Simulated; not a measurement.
# NiPt5: further runs on a relaxed guess

Aim: for this structure of NiPt5, compute bands, density of states and charges, tighten the relaxation and test it by its phonons.

Program: an electronic-structure code. Level of theory: DFT PBE, scalar-relativistic, plane waves, PAW. These are calculated values, not measurements.

1 further run of the same task is left out (it didn't finish). Runs told in other sessions of the task aren't counted.

**1. The system as given**

The structure is trigonal, space group P-3m1 (No. 164). The conventional cell has a = 2.772 Å, b = 2.772 Å, c = 13.515 Å, α = 90.00°, β = 90.00°, γ = 120.00°. Ni (site symmetry -3m) is surrounded by 6 Pt at 2.60 Å and 6 Ni at 2.77 Å. Around Pt (site symmetry 3m) lie 3 Ni at 2.60 Å and 9 Pt at 2.77 to 2.85 Å. Pt (site symmetry 3m) is surrounded by 12 Pt at 2.77 to 2.85 Å. Pt (site symmetry -3m) is surrounded by 12 Pt at 2.77 to 2.84 Å.

As a file:

```
Ni Pt
1.0
     2.77220    0.00000    0.00000
    -1.38610    2.40079    0.00000
     0.00000    0.00000   13.51530
Ni Pt
1 5
Cartesian
  0.0000 0.0000 0.0000
  0.0000 1.6005 11.4628
  1.3861 0.8003 2.0525
  1.3861 0.8003 9.1007
  0.0000 0.0000 6.7576
  0.0000 1.6005 4.4145
```

The cell was relaxed beforehand at this level, from a generated guess; it is a trial structure. At a tolerance of 0.05 Å it has space group P-3m1 (No. 164); it has 14.99 Å³/atom, an uncorrected energy of -0.02 eV/atom over the elements.

**2. Electronic structure at the relaxed geometry**

The input, input.yaml:

```yaml
crystal:
  lattice:
    - [2.7721974588, 0.0, 0.0]
    - [-1.3860987294, 2.4007934236, 0.0]
    - [0.0, 0.0, 13.5152977452]
  atoms:
    - { symbol: Ni, position: [0.0, 0.0, 0.0], spin: 0.95 }
    - { symbol: Pt, position: [0.3333333333, 0.6666666667, 0.8481358912], spin: 0.3 }
    - { symbol: Pt, position: [0.6666666667, 0.3333333333, 0.1518641088], spin: 0.3 }
    - { symbol: Pt, position: [0.6666666667, 0.3333333333, 0.6733664323], spin: 0.12 }
    - { symbol: Pt, position: [0.0, 0.0, 0.5] }
    - { symbol: Pt, position: [0.3333333333, 0.6666666667, 0.3266335677], spin: 0.12 }
basis:
  ecutwfc: 420
kpoints:
  mp_grid: { grid: [18, 18, 4] }
  band_path:
    path:
      - [[0.0, 0.0, 0.0], [0.5, 0.0, 0.0], [0.33333333, 0.33333333, 0.0], [0.0, 0.0, 0.0], [0.0, 0.0, 0.5], [0.5, 0.0, 0.5], [0.33333333, 0.33333333, 0.5], [0.0, 0.0, 0.5]]
      - [[0.5, 0.0, 0.5], [0.5, 0.0, 0.0]]
      - [[0.33333333, 0.33333333, 0.5], [0.33333333, 0.33333333, 0.0]]
    npoints: 14
hamiltonian:
  xc: pbe
scf:
  occupations: { method: gaussian, width: 0.1 }
  n_extra_bands: 15
output:
  forces: true
  stress: true
  eigenvalues: true
  populations: true
  dos: { projected: true, de: 0.02, nscf_kmesh: { grid: [22, 22, 5] } }
  bader: true
  write_density: true
  write_potential: true
  elf: true
  volumetric_format: npy
magnetization:
  spin_polarized: true
checkpoint:
  read: start.run
  write: ck
  compress: false
  write_wavefunctions: false
  write_every: 100000
```

Run with:

```console
dft run input.yaml --threads 4 --pin off --max-ram 8192MiB --backend cpu --events-out ev --progress --plain --runs-dir out
```

The log of the run:

```text
Warning: checkpoint.read: spin seed differs: saved fad4f40177e4…, current 3b57fde6b4c8…; the loaded state replaces the seed-built initial guess (but the starting_ns of a DFT+U solve that opens without the state's occupation matrices), so the run may converge into the producing seed's basin, or, where the symmetry group that follows from this deck's starting moments and starting_ns does not hold the saved magnetisation, lose that magnetisation at its first build. Where atoms have moved since the state was saved, this difference can also decide whether moments are moved with them. A self-consistent run of this deck without the state starts from its starting moments and, under a DFT+U term, its starting_ns
Warning: RAYON_NUM_THREADS=4 ignored (pool sized by the plan → 4); use --threads N
scf.n_extra_bands = 15 over 54 filled bands (N_el = 108.0): the run solves 69 bands
Engine: dft, x86_64-unknown-linux-gnu
Pseudopotentials: kind: paw
Pseudopotential: Ni, paw, valence charge 18, recommended cutoff 420 eV (normal), Ni.paw
Pseudopotential: Pt, paw, valence charge 18, recommended cutoff 420 eV (normal), Pt.paw
Functional definition: PBE
  parameter kappa = 0.804
  parameter beta = 0.06672455060314922
  exchange = pbe_x(kappa = kappa, mu = beta*pi^2/3)
  correlation = pbe_c(beta = beta)
Crystal: 6 atoms, lattice volume = 89.951 Å³
Basis set: ecut = 420 eV, 1737 PW (Γ), exchange–correlation on 40×40×192 points (8 copies of the dense FFT grid, shifted against one another)
Bands: 69, of which v1, the nominal top of the filled ones, is band 54 counted from 1 (53 counted from 0)
Symmetry: 12 space group operations
Space group: P-3m1 (ITA 164), of the structure as read, at distance tolerance 4.5e-5 Å
Magnetic group: BNS 164.85 (UNI 1315), of the structure as read, at distance tolerance 4.5e-5 Å
k-points: 138 of 1296
Non-local potential: Ni, projectors of the file, l = 0: 3, l = 1: 2, l = 2: 3, l = 3: 1
Non-local potential: Pt, projectors of the file, l = 0: 3, l = 1: 2, l = 2: 2, l = 3: 1
PAW form: soft (Blöchl's): semilocal exchange-correlation on the pseudo side does not see the compensation charge
PAW one-centre angular grid: Ni, 590 points (default); XC on 64 Gauss nodes
PAW one-centre angular grid: Pt, 590 points (default); XC on 64 Gauss nodes
Initial density: read from a saved state, or passed on in memory by an earlier SCF of this step, an earlier step, the calling program or the single point that the run made first
Stability of the state it starts from, as read at its close in the collinear treatment: not read negative (Ritz values of 1 − χ₀K, real part plus size of imaginary part, from 0.37 to 0.58, by its mixing steps under the symmetry group of the SCF that read it); its run was given moments
Starting moments: Σ|m| = 1.79 μB on 5 of 6 sites; this step starts from the density that it was given
Initial wavefunctions: pseudopotential atomic-orbital guess
Functional: x = pbe(κ = 0.804, μ = 0.2195149727645171), c = pbe(β = 0.06672455060314922)
iter 1 solved again at ethr=2.89e-8 eV; its pass at ethr=3.10e-3 eV (dr2=3.12e-5 eV) is discarded
SCF iter   1: F=—  HF=-68454.946234 eV  |F-HF|=—  |Δ(HF+E_count)|=         —  Δρ=6.95e-7 (↑2.66e-7 ↓6.95e-7)  dr2=6.48e-10  dr2_m=4.59e-11  M=1.651 μB ∫|m|=1.774 μB  β_m=0.30  ethr=2.89e-8  ⟨swp⟩=3.1  Hψ=118441  notcnv=0
eigensolver tolerance schedule: the retry pair's looser diagonalisation over-reported the residual by 48117.33 of it (diagonalisation noise at 0.81 of the residual, at the tolerance the schedule requests for it); recorded, not acted on — ethr = c·dr2/N_el stays at c = 1.0e-1
preconditioner: auto → Kerker (q_TF=auto, 2.813 Å⁻¹)  [metal: Δε(μ)=0.001 eV  Ē_g=10.380 eV  σ=0.100 eV  W_gap=0.01  n_scr=42 (ndim 8)  ℏωp=30.3 eV  f_vac=0.000  D(μ)=9.38/eV (n_scr^D=108)]
spin=Collinear: Kerker preconditioning applied to the charge; magnetization (m = ρ↑ − ρ↓) channel mixes plain (no charge-response kernel on spin).
SCF iter   2: F=-68454.946234 eV  HF=-68454.946234 eV  |F-HF|=1.71e-8  |Δ(HF+E_count)|=   5.40e-8  Δρ=2.72e-6 (↑5.76e-7 ↓2.72e-6)  dr2=1.75e-8  dr2_m=1.01e-9  M=1.651 μB ∫|m|=1.774 μB  ethr=1.00e-12  ⟨swp⟩=10.7  Hψ=120260  notcnv=0
SCF 1 converged in 2 iterations: F = -68454.946234 eV  dr2 = 1.75e-8
NSCF: frozen V_eff on 129 k-points
NSCF: frozen V_eff on 236 k-points
SCF converged after 2 iterations
Magnetization: 1.6510 μB (54.8255 up, 53.1745 down)
Absolute magnetization: 1.7741 μB (∫|ρ↑−ρ↓|, with the PAW one-centre terms)
Spin contamination: 0.0990 ħ² per cell (⟨S²⟩ above its minimum at these occupations)
Per-site moments (μB) at R_I (Å): [(0.8654760239771083, 1.0736419031786248), (0.27183364688379674, 1.0736419031786253), (0.2718336468837966, 1.0736419031786248), (0.11120046478655508, 1.143531451748459), (0.05587450833026012, 1.143531451748459), (0.111200464786555, 1.143531451748459)]
Free energy (F): -68454.946234 eV
Harris-Foulkes:  -68454.946234 eV  (|F-HF|=1.71e-8)
Internal energy: -68454.899319 eV  (E = F + TS)
E sigma→0 (E₀):  -68454.922776 eV
Entropy (-TS):   -0.046915 eV (-7.819 meV/atom)
Fermi energy:    21.545901 eV
--- Per-component energies (eV) ---
  E_band       = -1015.966731
  E_kinetic    = 3466.629878
  E_local      = -11577.851875  (includes V_loc(G=0)·N_el)
  E_nonlocal   = 1637.071460
  E_hartree    = 4525.387770
  E_xc         = -1392.509633
  E_vxc        = -1621.939340  (∫ρ·V_xc dr)
  E_paw        = -48901.351602  (= ΣΔE_a)
  E_vpaw       = -1970.661349  (= ΣTr[D̂ρ^β])
  E_aug_tail   = 0.001501  (compensation charges beyond the density's cutoff)
  E_ewald      = -16212.276817
  E_smearing   = -0.046915  (= −TS)
  E_closure    = 0.000000  (closes the sum)
  Σ components = -68454.946234   (vs F -68454.946234, Δ=0.00e0)
--- Forces (eV/Å), atoms counted from 1 ---
  atom   1  Ni     0.00000000    -0.00000000     0.00000000
  atom   2  Pt     0.00000000    -0.00000000    -0.00048363
  atom   3  Pt     0.00000000     0.00000000     0.00048363
  atom   4  Pt     0.00000000    -0.00000000    -0.00032958
  atom   5  Pt     0.00000000     0.00000000     0.00000000
  atom   6  Pt     0.00000000     0.00000000     0.00032958
  max |Σ_I F_I| component: 5.78e-18 eV/Å
--- Stress (GPa, compression-positive) ---
        0.014898       0.000000       0.000000
        0.000000       0.014898       0.000000
        0.000000       0.000000       0.030762
  P = ⅓ Tr σ = 0.0202 GPa (0.202 kbar)
--- Band table (eV; the first three rows and the last of 276) ---
  k-point 0 ↑: bands = ["-82.0507", "-76.9836", "-76.9835", "-76.8240", "-76.8127", "-76.8066", "-42.6078", "-42.3268", "-42.3268", "-31.2504", "-31.2435", "-31.0951", "-31.0474", "-31.0474", "-31.0473", "-31.0473", "-30.9551", "-30.9120", "-30.9120", "-30.8959", "-30.8959", "-30.8769", "-30.8769", "-30.8449", "11.7954", "12.6293", "12.9494", "14.1453", "14.3616", "15.6004", "17.4019", "17.5862", "17.8360", "17.8360", "18.0103", "18.0103", "18.0196", "18.0196", "18.1625", "18.1625", "18.2019", "18.2019", "18.2700", "18.6010", "18.9890", "18.9890", "19.3359", "19.9517", "19.9517", "19.9876", "19.9876", "20.1471", "20.1471", "20.6804", "20.6804", "20.7301", "20.7301", "21.3656", "21.4085", "21.4085", "27.1135", "31.4285", "31.8426", "36.1695", "36.3694", "36.4567", "36.9703", "37.2926", "37.7815"]
  k-point 1 ↑: bands = ["-82.0507", "-76.9836", "-76.9835", "-76.8240", "-76.8127", "-76.8066", "-42.6078", "-42.3268", "-42.3268", "-31.2515", "-31.2423", "-31.0953", "-31.0474", "-31.0474", "-31.0473", "-31.0473", "-30.9549", "-30.9120", "-30.9120", "-30.8959", "-30.8959", "-30.8769", "-30.8769", "-30.8450", "11.8514", "12.3809", "13.2376", "14.0351", "14.3840", "15.5933", "17.4288", "17.5903", "17.8471", "17.8471", "17.8601", "17.9665", "17.9665", "18.0572", "18.0572", "18.1688", "18.1688", "18.1870", "18.1870", "18.9921", "18.9921", "19.0690", "19.4809", "19.9578", "19.9578", "20.0363", "20.0363", "20.1474", "20.1474", "20.4418", "20.4418", "20.9594", "20.9594", "21.0417", "21.3630", "21.3630", "27.5372", "30.1137", "33.1781", "35.8013", "36.2598", "36.4376", "36.8350", "37.4182", "37.5390"]
  k-point 2 ↑: bands = ["-82.0507", "-76.9836", "-76.9835", "-76.8240", "-76.8127", "-76.8066", "-42.6078", "-42.3268", "-42.3268", "-31.2523", "-31.2413", "-31.0955", "-31.0474", "-31.0474", "-31.0473", "-31.0473", "-30.9548", "-30.9120", "-30.9120", "-30.8959", "-30.8959", "-30.8769", "-30.8769", "-30.8450", "11.9515", "12.1788", "13.4993", "13.8686", "14.3985", "15.5861", "17.5414", "17.5531", "17.6048", "17.8633", "17.8633", "17.9365", "17.9365", "18.0823", "18.0823", "18.1574", "18.1574", "18.1837", "18.1837", "18.9951", "18.9951", "19.1886", "19.9640", "19.9640", "20.0267", "20.1038", "20.1038", "20.2090", "20.2090", "20.2347", "20.2347", "20.4731", "21.1122", "21.1122", "21.2825", "21.2825", "28.3279", "29.0115", "34.5570", "34.6665", "36.2968", "36.4577", "36.7129", "37.4351", "37.5110"]
  k-point 137 ↓: bands = ["-80.9809", "-76.7970", "-76.7970", "-76.7604", "-76.7227", "-76.7227", "-41.5057", "-41.3526", "-41.3526", "-31.1369", "-31.1369", "-31.1323", "-31.1270", "-31.1207", "-31.1207", "-31.0837", "-31.0741", "-31.0741", "-31.0619", "-30.9187", "-30.9187", "-30.8724", "-30.8349", "-30.8349", "16.2995", "16.2997", "16.2997", "16.5308", "16.6726", "16.6726", "16.9252", "17.0450", "17.0450", "17.0705", "17.3592", "17.3592", "17.7505", "17.8623", "17.8623", "17.8984", "19.0278", "19.0278", "19.5021", "19.5605", "19.6182", "19.6182", "20.6491", "20.6491", "21.2358", "21.2807", "21.2807", "21.3680", "21.5634", "21.5634", "25.5991", "25.5991", "26.3868", "26.3868", "26.4130", "26.8589", "28.2445", "28.2445", "28.7489", "28.7489", "28.9621", "29.3335", "32.2194", "32.2194", "32.3299"]
--- Löwdin populations: 6 sites ---
  site symbol       q [e]    m [muB]
     0     Ni     17.6024     0.8451
     1     Pt     17.9220     0.2886
     2     Pt     17.9220     0.2886
     3     Pt     17.8778     0.1083
     4     Pt     17.8562     0.0546
     5     Pt     17.8778     0.1083
  spilling = 0.008720 (of n_electrons = 108.000000)
--- Bader charges: 6 sites ---
  site symbol  charge [e]  shift [e]    m [muB]
     0     Ni      0.3661     0.0046     0.8489
     1     Pt     -0.1656     0.0023     0.2649
     2     Pt     -0.1656     0.0023     0.2649
     3     Pt     -0.0179     0.0000     0.1085
     4     Pt      0.0009     0.0000     0.0552
     5     Pt     -0.0179     0.0000     0.1085
  estimated error of the sums over rays = 3.1e-4 e
```

It took 79 s on 4 threads of Intel Xeon Platinum 8259CL at 2.50GHz (Skylake/Cascade Lake), shared host; peak memory 1.4 GiB.

start.run is the saved state of the run that this one goes on from.

By site:

| atom | moment in the atom's sphere (μB) | Löwdin electrons | Bader charge (e) | Bader volume (Å³) |
| --- | --- | --- | --- | --- |
| Ni1 | 0.87 | 17.60 | +0.37 | 10.8 |
| Pt2 | 0.27 | 17.92 | -0.17 | 16.1 |
| Pt3 | 0.27 | 17.92 | -0.17 | 16.1 |
| Pt4 | 0.11 | 17.88 | -0.02 | 15.7 |
| Pt5 | 0.06 | 17.86 | +0.00 | 15.6 |
| Pt6 | 0.11 | 17.88 | -0.02 | 15.7 |

The Löwdin counts miss 0.94 of the 108 electrons, which the atomic orbitals do not span, so they are no charges.


```tsv
point	band 53 up	band 51 dn	band 54 up	band 52 dn	band 53 dn	band 54 dn	band 55 up	band 55 dn
Γ	-1.40	-1.45	-0.86	-0.85	-0.85	-0.68	-0.86	-0.68
M	0.23	0.29	0.29	0.39	0.40	0.50	0.41	0.60
K	-0.27	-0.40	-0.27	-0.11	0.11	0.11	3.81	3.99
Γ	-1.40	-1.45	-0.86	-0.85	-0.85	-0.68	-0.86	-0.68
A	-1.34	-1.20	-1.31	-1.06	-1.06	-1.05	-1.31	-0.84
L	0.30	0.33	0.39	0.33	0.47	0.53	0.83	1.11
H	-0.40	-0.27	-0.37	-0.18	0.02	0.02	3.86	4.05
A	-1.34	-1.20	-1.31	-1.06	-1.06	-1.05	-1.31	-0.84
L	0.30	0.33	0.39	0.33	0.47	0.53	0.83	1.11
M	0.23	0.29	0.29	0.39	0.40	0.50	0.41	0.60
H	-0.40	-0.27	-0.37	-0.18	0.02	0.02	3.86	4.05
K	-0.27	-0.40	-0.27	-0.11	0.11	0.11	3.81	3.99
```

Counts of states by energy window (eV from the Fermi level), total and by projection:

```
from  to  total  Ni 3d  Pt 6s  Pt 5d
  -8  -7   1.06   0.01   0.77   0.19
  -7  -6   4.51   0.05   1.33   2.95
  -6  -5   7.26   0.19   0.57   6.19
  -5  -4   7.84   0.44   0.28   6.91
  -4  -3  10.15   0.87   0.44   8.53
  -3  -2   9.02   1.69   0.33   6.65
  -2  -1   9.59   2.81   0.22   6.30
  -1   0   9.95   2.71   0.20   6.88
   0   1   4.49   0.87   0.33   3.08
   1   2   1.78   0.11   0.48   0.75
   2   3   1.68   0.07   0.54   0.46
   3   4   1.53   0.04   0.52   0.26
   4   5   1.29   0.03   0.44   0.14
   5   6   1.79   0.03   0.80   0.16
```

A further 49 or so states lie below the table's range.

Density in a lattice plane of the grid's cell (edges 2.77 and 13.52 Å, at 0.000 of the third edge), which holds Ni and Pt.

Ten even steps from ' ' (0.13 e/Å³) to '@' (60.66 e/Å³):
```
            
            
            
            
            
            
            
            
            
....      ..
            
            
            
            
            
            
            
            
            
@@..      ..
```
Columns run along the first of these edges and rows up along the second, over one cell in 6 and 20 even steps from the bottom left corner. Atoms in the plane (fractional): Ni at (0.00, 0.00), Pt at (0.00, 0.50).

ELF in the same plane.

Ten even steps from '0' (0.12) to '9' (0.73):
```
211211
222322
223532
012221
001210
123432
223532
111111
652125
883238
652125
111111
223532
123432
001210
012221
223532
222322
211211
940104
```
Columns run along the first of these edges and rows up along the second, over one cell in 6 and 20 even steps from the bottom left corner. Atoms in the plane (fractional): Ni at (0.00, 0.00), Pt at (0.00, 0.50).

Both are smooth fields of the valence electrons: close to the nuclei they are not physical.

Spin density (up less down) in a lattice plane of the grid's cell (edges 2.77 and 13.52 Å, at 0.000 of the third edge), which holds Ni and Pt.

Values in e/Å³, 12 rows by 6 columns:
```
0.00 0.00 0.00 0.00 0.00 0.00
0.00 0.00 0.02 0.05 0.02 0.00
0.00 0.00 0.00 0.00 0.00 0.00
0.00 0.00 0.01 0.02 0.01 0.00
0.00 0.00 0.00 0.00 0.00 0.00
0.02 0.01 0.00 0.00 0.00 0.01
0.00 0.00 0.00 0.00 0.00 0.00
0.00 0.00 0.01 0.02 0.01 0.00
0.00 0.00 0.00 0.00 0.00 0.00
0.00 0.00 0.02 0.05 0.02 0.00
0.00 0.00 0.00 0.00 0.00 0.00
3.59 0.55 0.02 0.00 0.02 0.55
```
Columns run along the first of these edges and rows up along the second, over one cell in 6 and 12 even steps from the bottom left corner. Atoms in the plane (fractional): Ni at (0.00, 0.00), Pt at (0.00, 0.50).

[end of part 1 of 3]
